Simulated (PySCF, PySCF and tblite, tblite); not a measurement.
# C₇H₈FN: conformers and averaged spectra, part 2 of 3

PySCF and tblite. Atoms count from 0. The steps go on from the part before.

## Step 6: Single-point energy, conformer 2: B3LYP/def2-SVP in dimethylsulfoxide

Job settings and geometry (Å):

```
{"job": {"xc": "B3LYP", "basis": "def2-SVP", "solvent": "dimethylsulfoxide", "kind": "sp"}, "charge": 0, "multiplicity": 1}
N      2.490594    -0.876058     0.028401
C      1.821448     0.381123     0.328082
C      0.325711     0.227033     0.231138
C     -0.272081    -0.975895     0.587401
C     -1.643438    -1.133770     0.512757
C     -2.411792    -0.068277     0.080838
F     -3.753811    -0.212482     0.004169
C     -1.846208     1.140910    -0.277037
C     -0.471535     1.278598    -0.201639
H      3.494566    -0.773125     0.123355
H      2.292688    -1.157924    -0.926223
H      2.140512     1.215394    -0.320195
H      2.081994     0.649135     1.359349
H      0.355548    -1.787983     0.918566
H     -2.118959    -2.063145     0.784150
H     -2.475516     1.950911    -0.610661
H     -0.016717     2.217586    -0.482339
```

Log:

```text
coarse grid: 14712 points
cycle   1  E = -425.6920429216  dE =  1.367e+00  |g| = 6.038e-01  |ddm| = 5.192e+00
cycle   2  E = -425.6460784239  dE =  4.596e-02  |g| = 7.854e-01  |ddm| = 1.495e+00
cycle   3  E = -425.7670880286  dE = -1.210e-01  |g| = 9.651e-02  |ddm| = 8.503e-01
cycle   4  E = -425.7691903144  dE = -2.102e-03  |g| = 3.597e-02  |ddm| = 1.302e-01
cycle   5  E = -425.7694971124  dE = -3.068e-04  |g| = 1.181e-02  |ddm| = 4.705e-02
cycle   6  E = -425.7695309754  dE = -3.386e-05  |g| = 2.567e-03  |ddm| = 1.627e-02
cycle   7  E = -425.7695325785  dE = -1.603e-06  |g| = 5.566e-04  |ddm| = 3.683e-03
final grid: 144032 points
cycle   8  E = -425.8409560696  dE = -4.204e-05  |g| = 6.997e-03  |ddm| = 5.541e-02
cycle   9  E = -425.8409485767  dE =  7.493e-06  |g| = 9.545e-03  |ddm| = 1.773e-02
cycle  10  E = -425.8409673502  dE = -1.877e-05  |g| = 9.108e-04  |ddm| = 1.037e-02
cycle  11  E = -425.8409675154  dE = -1.652e-07  |g| = 1.128e-04  |ddm| = 1.078e-03
cycle  12  E = -425.8409675173  dE = -1.962e-09  |g| = 5.485e-05  |ddm| = 1.672e-04
cycle  13  E = -425.8409675180  dE = -6.507e-10  |g| = 1.833e-05  |ddm| = 8.011e-05
converged SCF energy = -425.8409675180
```

Wall time 8 s (1 thread of Intel Xeon 6975P-C, shared host); peak memory 0.77 GiB.

This run: HOMO -6.31 eV, LUMO -0.40 eV; dipole 3.42 D.

## Step 7: Couplings, conformer 1: B3LYP/pcJ-1+6-31G*

Job settings and geometry (Å):

```
{"job": {"xc": "B3LYP", "basis": {"default": "6-31G*", "H": "pcJ-1", "F": "pcJ-1"}, "nuclei": ["H", "F", "P", "Si", "B"], "kind": "j"}, "charge": 0, "multiplicity": 1}
N     -2.659599     0.344080     0.408803
C     -1.835632    -0.477403    -0.470317
C     -0.354740    -0.259449    -0.267859
C      0.312386     0.739850    -0.967324
C      1.651560     0.996998    -0.736492
C      2.317576     0.241832     0.211062
F      3.626227     0.483973     0.441918
C      1.682013    -0.755184     0.927756
C      0.342582    -0.996984     0.682257
H     -2.442766     0.140551     1.379337
H     -2.462787     1.327442     0.251739
H     -2.114802    -0.236797    -1.499409
H     -2.092865    -1.522215    -0.277743
H     -0.221069     1.319945    -1.706620
H      2.179147     1.766015    -1.278308
H      2.232861    -1.325904     1.658639
H     -0.167089    -1.774720     1.232652
```

Log:

```text
coarse grid: 14712 points
cycle   1  E = -426.1269699483  dE =  1.440e+00  |g| = 6.254e-01  |ddm| = 3.950e+00
cycle   2  E = -426.0806227086  dE =  4.635e-02  |g| = 8.118e-01  |ddm| = 1.193e+00
cycle   3  E = -426.2069976864  dE = -1.264e-01  |g| = 1.192e-01  |ddm| = 6.954e-01
cycle   4  E = -426.2102078770  dE = -3.210e-03  |g| = 4.898e-02  |ddm| = 1.652e-01
cycle   5  E = -426.2107975733  dE = -5.897e-04  |g| = 1.646e-02  |ddm| = 5.891e-02
cycle   6  E = -426.2108637082  dE = -6.613e-05  |g| = 3.751e-03  |ddm| = 1.980e-02
cycle   7  E = -426.2108669977  dE = -3.289e-06  |g| = 9.784e-04  |ddm| = 4.644e-03
final grid: 144032 points
cycle   8  E = -426.1557949227  dE = -6.996e-05  |g| = 9.193e-03  |ddm| = 3.109e-02
cycle   9  E = -426.1557790258  dE =  1.590e-05  |g| = 1.341e-02  |ddm| = 1.843e-02
cycle  10  E = -426.1558128319  dE = -3.381e-05  |g| = 1.380e-03  |ddm| = 1.116e-02
cycle  11  E = -426.1558131936  dE = -3.617e-07  |g| = 2.712e-04  |ddm| = 1.381e-03
cycle  12  E = -426.1558132020  dE = -8.396e-09  |g| = 1.870e-04  |ddm| = 3.979e-04
cycle  13  E = -426.1558132112  dE = -9.218e-09  |g| = 2.848e-05  |ddm| = 2.084e-04
cycle  14  E = -426.1558132114  dE = -1.987e-10  |g| = 1.107e-05  |ddm| = 3.772e-05
converged SCF energy = -426.1558132114

Indirect spin-spin couplings (Hz)
  i      j    bonds     total        FC       PSO       DSO        SD
  6 F    9 H    7     -0.260    -0.133     0.307    -0.488     0.053
  6 F   10 H    7     -0.260    -0.132     0.307    -0.487     0.052
  6 F   13 H    4      4.585     5.035     1.024    -1.344    -0.129
  6 F   14 H    3      8.697    12.151    -2.511    -0.071    -0.873
  6 F   15 H    3      8.696    12.151    -2.511    -0.071    -0.873
  6 F   16 H    4      4.585     5.034     1.024    -1.344    -0.129
  9 H   10 H    2     -9.512    -9.429     4.159    -4.243         -
  9 H   11 H    3     16.052    17.168     2.506    -3.622         -
  9 H   12 H    3      3.095     3.152     0.520    -0.578         -
  9 H   13 H    5     -0.259     0.083     0.737    -1.079         -
  9 H   14 H    6     -0.342    -0.041     0.552    -0.853         -
  9 H   16 H    5      0.522     0.102    -0.904     1.324         -
 10 H   11 H    3      3.088     3.146     0.521    -0.579         -
 10 H   12 H    3     16.052    17.169     2.506    -3.622         -
 10 H   13 H    5      0.523     0.102    -0.905     1.326         -
 10 H   15 H    6     -0.342    -0.041     0.552    -0.853         -
 10 H   16 H    5     -0.260     0.082     0.737    -1.079         -
 11 H   12 H    2    -13.987   -13.603     1.692    -2.075         -
 11 H   14 H    5     -0.163     0.068     0.495    -0.726         -
 11 H   16 H    4     -0.474    -0.040     0.997    -1.431         -
 12 H   13 H    4     -0.474    -0.040     0.998    -1.432         -
 12 H   15 H    5     -0.163     0.068     0.495    -0.726         -
 13 H   14 H    3      9.421     9.611     0.070    -0.260         -
 13 H   15 H    5     -0.256     0.401     1.187    -1.844         -
 13 H   16 H    4      1.397     2.073     1.237    -1.913         -
 14 H   15 H    4      2.039     2.707     1.335    -2.003         -
 14 H   16 H    5     -0.257     0.401     1.187    -1.844         -
 15 H   16 H    3      9.422     9.611     0.070    -0.259         -
```

Wall time 32 s (1 thread of Intel Xeon 6975P-C, shared host); peak memory 1 GiB.

In short: HOMO -6.19 eV, LUMO -0.39 eV; dipole 0.54 D.

## Step 8: Couplings, conformer 2: B3LYP/pcJ-1+6-31G*

Job settings and geometry (Å):

```
{"job": {"xc": "B3LYP", "basis": {"default": "6-31G*", "H": "pcJ-1", "F": "pcJ-1"}, "nuclei": ["H", "F", "P", "Si", "B"], "kind": "j"}, "charge": 0, "multiplicity": 1}
N      2.490594    -0.876058     0.028401
C      1.821448     0.381123     0.328082
C      0.325711     0.227033     0.231138
C     -0.272081    -0.975895     0.587401
C     -1.643438    -1.133770     0.512757
C     -2.411792    -0.068277     0.080838
F     -3.753811    -0.212482     0.004169
C     -1.846208     1.140910    -0.277037
C     -0.471535     1.278598    -0.201639
H      3.494566    -0.773125     0.123355
H      2.292688    -1.157924    -0.926223
H      2.140512     1.215394    -0.320195
H      2.081994     0.649135     1.359349
H      0.355548    -1.787983     0.918566
H     -2.118959    -2.063145     0.784150
H     -2.475516     1.950911    -0.610661
H     -0.016717     2.217586    -0.482339
```

Log:

```text
coarse grid: 14712 points
cycle   1  E = -426.1286259744  dE =  1.447e+00  |g| = 6.261e-01  |ddm| = 3.982e+00
cycle   2  E = -426.0781872769  dE =  5.044e-02  |g| = 8.203e-01  |ddm| = 1.246e+00
cycle   3  E = -426.2082919377  dE = -1.301e-01  |g| = 1.218e-01  |ddm| = 7.525e-01
cycle   4  E = -426.2117003260  dE = -3.408e-03  |g| = 5.084e-02  |ddm| = 1.699e-01
cycle   5  E = -426.2123540117  dE = -6.537e-04  |g| = 1.548e-02  |ddm| = 6.061e-02
cycle   6  E = -426.2124112113  dE = -5.720e-05  |g| = 3.436e-03  |ddm| = 1.915e-02
cycle   7  E = -426.2124138515  dE = -2.640e-06  |g| = 1.061e-03  |ddm| = 4.334e-03
final grid: 144032 points
cycle   8  E = -426.1563936582  dE = -6.794e-05  |g| = 9.034e-03  |ddm| = 3.366e-02
cycle   9  E = -426.1563784809  dE =  1.518e-05  |g| = 1.302e-02  |ddm| = 1.878e-02
cycle  10  E = -426.1564112008  dE = -3.272e-05  |g| = 1.403e-03  |ddm| = 1.133e-02
cycle  11  E = -426.1564115685  dE = -3.676e-07  |g| = 2.696e-04  |ddm| = 1.402e-03
cycle  12  E = -426.1564115767  dE = -8.282e-09  |g| = 1.899e-04  |ddm| = 4.125e-04
cycle  13  E = -426.1564115863  dE = -9.594e-09  |g| = 3.093e-05  |ddm| = 2.181e-04
cycle  14  E = -426.1564115866  dE = -2.250e-10  |g| = 1.155e-05  |ddm| = 3.996e-05
converged SCF energy = -426.1564115866

Indirect spin-spin couplings (Hz)
  i      j    bonds     total        FC       PSO       DSO        SD
  6 F    9 H    7     -0.274    -0.006     0.596    -0.848    -0.016
  6 F   10 H    7     -0.192    -0.038     0.318    -0.513     0.041
  6 F   11 H    6      0.186     0.582     0.492    -0.831    -0.058
  6 F   12 H    6      2.109     2.460     0.447    -0.791    -0.007
  6 F   13 H    4      5.180     5.594     1.048    -1.326    -0.137
  6 F   14 H    3      8.479    11.944    -2.520    -0.068    -0.877
  6 F   15 H    3      8.696    12.165    -2.521    -0.070    -0.879
  6 F   16 H    4      4.528     4.983     1.030    -1.352    -0.133
  9 H   10 H    2     -9.334    -9.157     4.289    -4.466         -
  9 H   11 H    3      1.869     2.105     0.585    -0.820         -
  9 H   12 H    3      2.716     2.791     0.511    -0.587         -
  9 H   13 H    5     -0.375    -0.050     0.877    -1.202         -
  9 H   14 H    6     -0.292     0.029     0.727    -1.049         -
  9 H   16 H    5     -0.250     0.032     0.715    -0.997         -
 10 H   11 H    3      2.785     3.018     0.534    -0.767         -
 10 H   12 H    3     15.999    17.108     2.524    -3.633         -
 10 H   13 H    5      0.392     0.151    -0.327     0.569         -
 10 H   14 H    6     -0.182    -0.033     0.312    -0.461         -
 10 H   15 H    6     -0.278    -0.025     0.474    -0.727         -
 11 H   12 H    2    -13.305   -13.035     1.670    -1.940         -
 11 H   13 H    4     -1.085    -0.573     1.160    -1.672         -
 11 H   14 H    5      0.237     0.669     0.875    -1.307         -
 12 H   13 H    4     -1.511    -1.527     0.003     0.014         -
 12 H   14 H    5      0.241     0.561     0.636    -0.956         -
 12 H   15 H    5      0.258     0.587     0.657    -0.985         -
 12 H   16 H    4     -1.496    -1.435     0.247    -0.308         -
 13 H   14 H    3      9.913    10.080     0.086    -0.252         -
 13 H   15 H    5     -0.254     0.395     1.180    -1.829         -
 13 H   16 H    4      1.385     2.054     1.237    -1.907         -
 14 H   15 H    4      2.053     2.721     1.334    -2.002         -
 14 H   16 H    5     -0.262     0.397     1.192    -1.850         -
 15 H   16 H    3      9.463     9.654     0.084    -0.275         -
```

It took 31 s on 1 thread of Intel Xeon 6975P-C, shared host; peak memory 1 GiB.

In short: HOMO -6.32 eV, LUMO -0.17 eV; dipole 2.87 D.

## Step 9: Averages: properties at B97-2/pcSseg-1 in dimethylsulfoxide

Job settings and geometry (Å):

```
{"job": {"study": "conf", "smiles": "NCc1ccc(F)cc1", "search": {"seed": 7124, "n_embed": 90, "ff_keep": 18, "window": 3.0, "nmax": 6, "temps": [250, 273.15, 298.15, 323.15, 373.15], "t_ref": 298.15, "order": 0.0005}, "level": {"nmr": {"xc": "B97-2", "basis": "pcSseg-1", "solvent": "dimethylsulfoxide"}, "sp": {"xc": "B3LYP", "basis": "def2-SVP", "solvent": "dimethylsulfoxide"}, "j": {"xc": "B3LYP", "basis": {"default": "6-31G*", "H": "pcJ-1", "F": "pcJ-1"}, "nuclei": ["H", "F", "P", "Si", "B"]}}, "kind": "conf"}, "charge": 0, "multiplicity": 1}
N      2.490594    -0.876058     0.028401
C      1.821448     0.381123     0.328082
C      0.325711     0.227033     0.231138
C     -0.272081    -0.975895     0.587401
C     -1.643438    -1.133770     0.512757
C     -2.411792    -0.068277     0.080838
F     -3.753811    -0.212482     0.004169
C     -1.846208     1.140910    -0.277037
C     -0.471535     1.278598    -0.201639
H      3.494566    -0.773125     0.123355
H      2.292688    -1.157924    -0.926223
H      2.140512     1.215394    -0.320195
H      2.081994     0.649135     1.359349
H      0.355548    -1.787983     0.918566
H     -2.118959    -2.063145     0.784150
H     -2.475516     1.950911    -0.610661
H     -0.016717     2.217586    -0.482339
```

Log:

```text
conformer  sym    E(xTB)   E(DFT)   G(298.15 K)  weight  dipole/D
    1     Cs      0.000    0.000    0.447   0.3197    0.730
    2     C1      1.169    0.144    0.000   0.6803    3.424

mean shielding (ppm) by class
class atoms           250 K   273.15 K   298.15 K   323.15 K   373.15 K
  0 N  0            223.424     223.41    223.402    223.398    223.403
  1 C  1            135.463    135.461    135.461     135.46    135.461
  2 C  2             42.006     42.003     42.001     42.001     42.001
  3 C  3,8           54.322     54.321     54.321      54.32     54.321
  4 C  4,7           67.923     67.922     67.922     67.922     67.922
  5 C  5             18.142     18.142     18.142     18.142     18.142
  6 F  6            299.876    299.876    299.876    299.876    299.876
  7 H  9,10          30.628     30.628     30.628     30.628     30.628
  8 H  11,12         27.641     27.641     27.641     27.641     27.641
  9 H  13,16         23.834     23.834     23.834     23.835     23.834
 10 H  14,15         24.337     24.337     24.337     24.337     24.337
```

The search (ETKDG, MMFF94s, GFN2-xTB) embedded 90 structures, kept 2 distinct ones after the force field and 2 after xTB; 2 were carried on (window 3.0 kcal/mol at the search's own energies). Energies: B3LYP/def2-SVP in dimethylsulfoxide with D3(BJ).

Conformer by conformer (298 K):

```
no.  group  mirror pair  ΔE xTB  ΔE DFT    ΔG  weight (%)  μ (D)  H9–N0–C1–C2 (°)  N0–C1–C2–C3 (°)     A, B, C (GHz)
  1     Cs           no    0.00    0.00  0.45        32.0   0.73              -59              -88  4.49, 0.94, 0.83
  2     C1          yes    1.17    0.14  0.00        68.0   3.42             -178               34  4.66, 0.95, 0.81
```

Energies in kcal/mol. ΔG holds xTB vibrations and rotation, symmetry numbers and mirror pairs.

Weights (%) by temperature:

```
no.  250 K  273 K  298 K  323 K  373 K
  2   68.2   68.1   68.0   68.0   68.0
  1   31.9   31.9   32.0   32.0   32.0
```

How the weights hang on the way they are made:

```
                      scheme    2   1  mean μ (D)
             DFT free energy   68  32        2.56
DFT energy, symmetry counted   61  39        2.38
            DFT energy alone   44  56        1.91
xTB energy, symmetry counted   22  78        1.32
             xTB free energy   27  73        1.47
       lowest conformer only  100   0        3.42
               equal weights   50  50        2.08
```

Shifts against references run at the same level (¹³C TMS 187.1, ¹H TMS 31.80 ppm of shielding), by class of atoms, at 298 K:

```
   atoms                                              environment      no. 2      no. 1    average
      C5                         aromatic carbon bearing fluorine      169.0      168.9      169.0
      C2                              substituted aromatic carbon      144.0      147.5      145.1
  C3, C8                                              aromatic CH      132.5      133.5      132.8
  C4, C7                                              aromatic CH      118.9      119.8      119.2
      C1                 sp3 CH2 bonded to N, on an aromatic ring       51.0       52.9       51.6
H13, H16                               hydrogen on an aromatic CH       8.08       7.71       7.96
H14, H15                               hydrogen on an aromatic CH       7.46       7.47       7.46
H11, H12  hydrogen on an sp3 CH2 bonded to N, on an aromatic ring       4.30       3.85       4.16
 H9, H10                            hydrogen on an amine nitrogen       1.22       1.06       1.17
      N0                                           amine nitrogen  229.5 (σ)  210.4 (σ)  223.4 (σ)
      F6                                            aryl fluorine  299.8 (σ)  300.1 (σ)  299.9 (σ)
```

Couplings (Hz, B3LYP/pcJ-1+6-31G*; one pair named for each class), from conformers that hold 100 % of the weight:

```
   pair  bonds  no. 2  no. 1  average
H11–H12      2  -13.3  -14.0    -13.5
 H9–H10      2   -9.3   -9.5     -9.4
H13–H14      3    9.7    9.4      9.6
 F6–H14      3    8.6    8.7      8.6
 H9–H11      3    5.8    9.6      7.0
 F6–H13      4    4.8    4.6      4.8
H14–H15      4    2.0    2.0      2.0
H13–H16      4    1.4    1.4      1.4
H11–H13      4   -1.0   -0.2     -0.8
```

Effective distances for nuclear Overhauser effects, ⟨r⁻⁶⟩^(−1/6) over all pairs of two classes (Å): H9···H11 2.51; H11···H13 2.78; H13···H14 2.78; H9···H13 3.26.

(Part 2 of 3 ends here.)
